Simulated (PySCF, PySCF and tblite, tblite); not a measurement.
**C₇H₁₃ClO: a path driven as ring inversion, and NMR exchange**

How fast is ring inversion in C₇H₁₃ClO (`CO[C@@H]1CCC[C@@H](Cl)C1`), and when do the exchanging lines merge?

Computed with tblite 0.8.0 (tight binding) and PySCF 2.14.0 (DFT, with response routines of our own); each step states its level. Atoms count from 0 throughout.

## Step 1: The starting structure

22 atoms, charge 0, multiplicity 1; geometry from: force field or distance geometry start.

Bonds of the start (Å): C0–H10 1.09, C0–H11 1.09, C0–H9 1.09, C0–O1 1.44, C2–C3 1.55, C2–C8 1.53, C2–H12 1.08, C3–C4 1.54, C3–H13 1.09, C3–H14 1.10, C4–C5 1.53, C4–H15 1.10, C4–H16 1.10, C5–C6 1.53, C5–H17 1.10, C5–H18 1.10, C6–C8 1.53, C6–Cl7 1.79, C6–H19 1.11, C8–H20 1.09, C8–H21 1.09, O1–C2 1.42.

## Step 2: GFN2-xTB relaxation, start minimum

Job settings and geometry (Å):

```
{"job": {"xc": "GFN2-xTB", "basis": "xTB", "kind": "relax"}, "charge": 0, "multiplicity": 1}
C      2.663200     0.124400     0.916900
O      1.346100     0.643300     0.660900
C      0.808500     0.211100    -0.577500
C     -0.275700     1.241800    -0.987800
C     -1.471900     1.218200    -0.018700
C     -2.063800    -0.182300     0.114500
C     -0.986800    -1.193200     0.513100
Cl    -1.698900    -2.830000     0.579100
C      0.193800    -1.189100    -0.460100
H      2.638100    -0.964100     0.998400
H      3.343600     0.442200     0.130100
H      3.000800     0.530600     1.872300
H      1.578500     0.221300    -1.337800
H     -0.617200     1.019400    -2.000400
H      0.151700     2.251600    -0.981800
H     -2.244400     1.907600    -0.382100
H     -1.162100     1.592600     0.963000
H     -2.519600    -0.478600    -0.836400
H     -2.861900    -0.159600     0.870100
H     -0.628500    -0.978400     1.537200
H     -0.148100    -1.508000    -1.450000
H      0.944200    -1.901300    -0.123900
```

Run with:

```console
$ OMP_NUM_THREADS=1 python ens_run.py task.json out
```

The driver reads the study from task.json and runs its stages one after another.

Output:

```text
step      E/eV     max force
  0    -823.20874    1.200
  1    -823.25028    0.229
  2    -823.25737    0.209
  3    -823.26366    0.194
  4    -823.26792    0.129
  5    -823.27063    0.093
  6    -823.27215    0.072
  7    -823.27314    0.083
  8    -823.27403    0.087
  9    -823.27492    0.071
 10    -823.27584    0.070
 11    -823.27686    0.074
 12    -823.27809    0.079
 13    -823.27951    0.082
 14    -823.28084    0.073
 15    -823.28191    0.063
 16    -823.28280    0.075
 17    -823.28357    0.063
 18    -823.28412    0.053
 19    -823.28444    0.042
 20    -823.28464    0.031
 21    -823.28480    0.029
 22    -823.28494    0.022
 23    -823.28504    0.021
 24    -823.28512    0.022
 25    -823.28523    0.027
 26    -823.28534    0.029
 27    -823.28544    0.018
 28    -823.28550    0.016
 29    -823.28555    0.015
 30    -823.28561    0.020
 31    -823.28567    0.018
 32    -823.28571    0.016
 33    -823.28574    0.015
 34    -823.28576    0.014
 35    -823.28580    0.015
 36    -823.28585    0.017
 37    -823.28590    0.015
 38    -823.28594    0.014
 39    -823.28597    0.013
 40    -823.28603    0.019
 41    -823.28612    0.026
 42    -823.28624    0.026
 43    -823.28638    0.023
 44    -823.28653    0.029
 45    -823.28667    0.028
 46    -823.28680    0.026
 47    -823.28691    0.026
 48    -823.28703    0.025
 49    -823.28716    0.036
 50    -823.28731    0.038
 51    -823.28744    0.025
 52    -823.28753    0.026
 53    -823.28760    0.022
 54    -823.28766    0.017
 55    -823.28772    0.015
 56    -823.28778    0.014
 57    -823.28783    0.012
 58    -823.28787    0.017
 59    -823.28790    0.018
 60    -823.28794    0.017
 61    -823.28801    0.014
 62    -823.28805    0.015
 63    -823.28808    0.014
 64    -823.28811    0.011
 65    -823.28813    0.009
 66    -823.28816    0.010
 67    -823.28818    0.011
 68    -823.28819    0.010
 69    -823.28821    0.008
 70    -823.28823    0.010
 71    -823.28825    0.012
 72    -823.28827    0.011
 73    -823.28830    0.012
 74    -823.28832    0.012
 75    -823.28835    0.015
 76    -823.28839    0.012
 77    -823.28841    0.010
 78    -823.28843    0.009
 79    -823.28845    0.010
 80    -823.28846    0.010
 81    -823.28847    0.009
 82    -823.28848    0.007
 83    -823.28849    0.007
 84    -823.28850    0.010
 85    -823.28851    0.009
 86    -823.28852    0.005
 87    -823.28852    0.005
 88    -823.28853    0.006
 89    -823.28853    0.005
 90    -823.28854    0.004
 91    -823.28854    0.004
 92    -823.28854    0.004
 93    -823.28855    0.003
 94    -823.28855    0.002
```

It took 1.2 s on 1 thread of Arm Neoverse N1, shared host.

Relaxing gained 0.080 eV and moved the atoms by 0.11 Å on average (rms).

## Step 3: Relaxed scan, ring torsion 0 driven

Job settings and geometry (Å):

```
{"job": {"xc": "GFN2-xTB", "basis": "xTB", "coordinate": [["t", [8, 2, 3, 4], 1.0]], "kind": "drive"}, "charge": 0, "multiplicity": 1}
C      2.580840     0.104437     0.956629
O      1.353554     0.693788     0.614977
C      0.791644     0.249582    -0.604947
C     -0.299348     1.250135    -0.994250
C     -1.446164     1.212748     0.011167
C     -2.035827    -0.192926     0.108881
C     -0.939947    -1.167205     0.508256
Cl    -1.617466    -2.822782     0.639232
C      0.190467    -1.163413    -0.507410
H      2.475157    -0.954177     1.219016
H      3.305832     0.194315     0.137936
H      2.948482     0.649228     1.824506
H      1.577902     0.241543    -1.380114
H     -0.664090     1.002844    -1.992545
H      0.134778     2.250004    -1.020825
H     -2.223430     1.917381    -0.288062
H     -1.063443     1.515345     0.986337
H     -2.451118    -0.491738    -0.856469
H     -2.840453    -0.214740     0.845759
H     -0.553931    -0.919645     1.500201
H     -0.190955    -1.450481    -1.488678
H      0.957108    -1.884860    -0.220445
```

Output:

```text
point  coordinate     E/eV
  0     43.900     -823.23383
  1     29.900     -823.11185
  2     15.400     -822.98402
  3      0.500     -822.89290
  4    -14.400     -822.87074
  5    -29.300     -822.92473
  6    -43.600     -823.00027
  7    -57.400     -823.04561
```

Wall time 5.5 s (1 thread of Arm Neoverse N1, shared host).

The highest point is number 4, 8.4 kcal/mol above the first.

## Step 4: Relaxed scan, ring torsion 3 driven

Job settings and geometry (Å):

```
{"job": {"xc": "GFN2-xTB", "basis": "xTB", "coordinate": [["t", [4, 5, 6, 8], 1.0]], "kind": "drive"}, "charge": 0, "multiplicity": 1}
C      3.022533    -0.087586    -0.153926
O      1.956978     0.707484     0.300691
C      0.684597     0.304858    -0.162552
C     -0.294607     1.435148     0.148286
C     -1.669916     1.154135    -0.465159
C     -1.996070    -0.346978    -0.472948
C     -1.299416    -1.022988     0.696593
Cl    -1.860463    -2.720919     0.842033
C      0.214757    -1.006034     0.509783
H      2.975481    -1.106196     0.246227
H      3.038047    -0.138939    -1.249952
H      3.933413     0.392866     0.197930
H      0.731840     0.161997    -1.255391
H      0.112099     2.369690    -0.237842
H     -0.362591     1.533177     1.231962
H     -1.702175     1.526750    -1.489724
H     -2.426678     1.694502     0.104862
H     -1.650216    -0.809222    -1.399186
H     -3.074123    -0.498755    -0.409156
H     -1.590849    -0.545236     1.634378
H      0.511533    -1.860709    -0.100696
H      0.708130    -1.093661     1.479756
```

Output:

```text
point  coordinate     E/eV
  0    -54.000     -823.02336
  1    -40.100     -822.93274
  2    -25.800     -822.84823
  3    -11.000     -822.81654
  4      3.900     -822.86949
  5     18.500     -823.00495
  6     32.400     -823.14944
  7     45.900     -823.25347
  8     58.700     -823.26407
```

Run time: 3.9 s. Hardware: 1 thread of Arm Neoverse N1, shared host.

The highest point is number 3, 4.8 kcal/mol above the first.

## Step 5: Nudged elastic band, leg 1

Job settings and geometry (Å):

```
{"job": {"xc": "GFN2-xTB", "basis": "xTB", "kind": "neb"}, "charge": 0, "multiplicity": 1}
C      2.580840     0.104437     0.956629
O      1.353554     0.693788     0.614977
C      0.791644     0.249582    -0.604947
C     -0.299348     1.250135    -0.994250
C     -1.446164     1.212748     0.011167
C     -2.035827    -0.192926     0.108881
C     -0.939947    -1.167205     0.508256
Cl    -1.617466    -2.822782     0.639232
C      0.190467    -1.163413    -0.507410
H      2.475157    -0.954177     1.219016
H      3.305832     0.194315     0.137936
H      2.948482     0.649228     1.824506
H      1.577902     0.241543    -1.380114
H     -0.664090     1.002844    -1.992545
H      0.134778     2.250004    -1.020825
H     -2.223430     1.917381    -0.288062
H     -1.063443     1.515345     0.986337
H     -2.451118    -0.491738    -0.856469
H     -2.840453    -0.214740     0.845759
H     -0.553931    -0.919645     1.500201
H     -0.190955    -1.450481    -1.488678
H      0.957108    -1.884860    -0.220445
```

Output:

```text
image   E - E0 / eV
  0       0.0000
  1       0.0882
  2       0.2757
  3       0.4150
  4       0.3539
  5       0.2472
  6       0.2210
```

Wall time 3 s (1 thread of Arm Neoverse N1, shared host); peak memory 0.2 GiB.

The highest point is number 3, 9.6 kcal/mol above the first.

## Step 6: Saddle search, leg 1

Job settings and geometry (Å):

```
{"job": {"xc": "GFN2-xTB", "basis": "xTB", "kind": "saddle"}, "charge": 0, "multiplicity": 1}
C      2.992041    -0.005664     0.414387
O      1.757946     0.648220     0.551889
C      0.755075     0.246375    -0.372253
C     -0.248185     1.423013    -0.417207
C     -1.755558     1.151188    -0.238900
C     -2.142301    -0.323541    -0.248154
C     -1.177809    -1.064710     0.654333
Cl    -1.770530    -2.727267     0.971862
C      0.176668    -1.141998    -0.017618
H      2.937381    -1.065701     0.688709
H      3.368420     0.069068    -0.614475
H      3.683768     0.496724     1.087903
H      1.236525     0.155837    -1.359458
H     -0.090039     1.949190    -1.358293
H      0.078094     2.092110     0.378655
H     -2.307761     1.664820    -1.026255
H     -2.085600     1.573509     0.711913
H     -2.087370    -0.735792    -1.258346
H     -3.166280    -0.432745     0.110619
H     -1.109810    -0.580810     1.632020
H      0.076718    -1.733646    -0.929898
H      0.878608    -1.658179     0.638567
```

Output:

```text
step      E/eV     max force
  0    -822.87353   0.0505
  1    -822.87366   0.0615
  2    -822.87384   0.0911
  3    -822.87389   0.1387
  4    -822.87421   0.1398
  5    -822.87500   0.0306
  6    -822.87525   0.0442
  7    -822.87538   0.0147
  8    -822.87542   0.0095
  9    -822.87543   0.0054
 10    -822.87542   0.0095
 11    -822.87543   0.0014
lowest wavenumbers (cm-1): -133.5 34.9 107.6 168.9 186.7 223.6
```

It took 11 s on 1 thread of Arm Neoverse N1, shared host; peak memory 0.2 GiB.

Point group C1; 1 imaginary mode, 134i cm⁻¹, carried by C3, H13, H14, C4. Steps downhill from it reached both ends.

## Step 7: Nudged elastic band, leg 2

Job settings and geometry (Å):

```
{"job": {"xc": "GFN2-xTB", "basis": "xTB", "kind": "neb"}, "charge": 0, "multiplicity": 1}
C      3.022533    -0.087586    -0.153926
O      1.956978     0.707484     0.300691
C      0.684597     0.304858    -0.162552
C     -0.294607     1.435148     0.148286
C     -1.669916     1.154135    -0.465159
C     -1.996070    -0.346978    -0.472948
C     -1.299416    -1.022988     0.696593
Cl    -1.860463    -2.720919     0.842033
C      0.214757    -1.006034     0.509783
H      2.975481    -1.106196     0.246227
H      3.038047    -0.138939    -1.249952
H      3.933413     0.392866     0.197930
H      0.731840     0.161997    -1.255391
H      0.112099     2.369690    -0.237842
H     -0.362591     1.533177     1.231962
H     -1.702175     1.526750    -1.489724
H     -2.426678     1.694502     0.104862
H     -1.650216    -0.809222    -1.399186
H     -3.074123    -0.498755    -0.409156
H     -1.590849    -0.545236     1.634378
H      0.511533    -1.860709    -0.100696
H      0.708130    -1.093661     1.479756
```

Output:

```text
image   E - E0 / eV
  0       0.0000
  1       0.1170
  2       0.2491
  3       0.1567
  4      -0.0568
  5      -0.1961
  6      -0.2093
```

Wall time 2.8 s (1 thread of Arm Neoverse N1, shared host); peak memory 0.2 GiB.

The highest point is number 2, 5.7 kcal/mol above the first.

## Step 8: Saddle search, leg 2

Job settings and geometry (Å):

```
{"job": {"xc": "GFN2-xTB", "basis": "xTB", "kind": "saddle"}, "charge": 0, "multiplicity": 1}
C      3.049127    -0.073599    -0.153194
O      1.986409     0.729985     0.293174
C      0.706422     0.316788    -0.144539
C     -0.278919     1.449267     0.116838
C     -1.576511     1.133906    -0.609592
C     -2.178160    -0.228395    -0.216522
C     -1.274562    -1.190660     0.577667
Cl    -1.558661    -2.855234    -0.059755
C      0.239139    -0.932375     0.614508
H      3.009970    -1.083402     0.269900
H      3.054975    -0.147885    -1.248045
H      3.962671     0.414425     0.179197
H      0.743623     0.111138    -1.227923
H      0.141862     2.386428    -0.249406
H     -0.439624     1.548457     1.190800
H     -1.373589     1.142393    -1.681677
H     -2.307551     1.919297    -0.411443
H     -2.506445    -0.733401    -1.126508
H     -3.071393    -0.061616     0.385844
H     -1.638315    -1.246656     1.606082
H      0.767635    -1.809697     0.239746
H      0.541895    -0.789164     1.654848
```

Output:

```text
step      E/eV     max force
  0    -822.81847   0.0380
  1    -822.81807   0.0810
  2    -822.81823   0.0297
  3    -822.81828   0.0358
  4    -822.81878   0.0637
  5    -822.81982   0.0376
  6    -822.82131   0.0286
  7    -822.82308   0.0693
  8    -822.82219   0.0076
  9    -822.82339   0.0222
 10    -822.82473   0.0271
 11    -822.82624   0.0151
 12    -822.82831   0.0459
 13    -822.82712   0.0077
 14    -822.82836   0.0166
 15    -822.82966   0.0201
 16    -822.83102   0.0121
 17    -822.83289   0.0316
 18    -822.83179   0.0079
 19    -822.83287   0.0122
 20    -822.83396   0.0137
 21    -822.83506   0.0098
 22    -822.83657   0.0217
 23    -822.83806   0.0246
 24    -822.83953   0.0250
 25    -822.84096   0.0238
 26    -822.84285   0.0236
 27    -822.84502   0.0727
 28    -822.84388   0.0094
 29    -822.84519   0.0241
 30    -822.84643   0.0271
 31    -822.84762   0.0147
 32    -822.84903   0.0432
 33    -822.84824   0.0070
 34    -822.84906   0.0147
 35    -822.84985   0.0164
 36    -822.85061   0.0095
 37    -822.85160   0.0266
 38    -822.85103   0.0046
 39    -822.85159   0.0094
 40    -822.85214   0.0107
 41    -822.85270   0.0066
 42    -822.85346   0.0164
 43    -822.85424   0.0177
 44    -822.85505   0.0177
 45    -822.85621   0.0283
 46    -822.85752   0.0172
 47    -822.85934   0.0537
 48    -822.85830   0.0071
 49    -822.85942   0.0180
 50    -822.86064   0.0201
 51    -822.86197   0.0121
 52    -822.86389   0.0329
 53    -822.86275   0.0070
 54    -822.86387   0.0128
 55    -822.86506   0.0136
 56    -822.86631   0.0097
 57    -822.86810   0.0215
 58    -822.86998   0.0233
 59    -822.87193   0.0233
 60    -822.87462   0.0359
 61    -822.87738   0.0215
 62    -822.88021   0.0604
 63    -822.87874   0.0091
 64    -822.88041   0.0193
 65    -822.88186   0.0215
 66    -822.88306   0.0117
 67    -822.88394   0.0349
 68    -822.88357   0.0051
 69    -822.88403   0.0117
 70    -822.88424   0.0131
lowest wavenumbers (cm-1): -104.1 55.0 109.1 174.4 228.5 243.4
```

Wall time 48 s (1 thread of Arm Neoverse N1, shared host); peak memory 0.2 GiB.

The run did not converge, so its numbers are no properties of the molecule.

Point group C1; 1 imaginary mode, 104i cm⁻¹, carried by C8, Cl7, H21, H20.

(Part 1 of 3 ends here.)
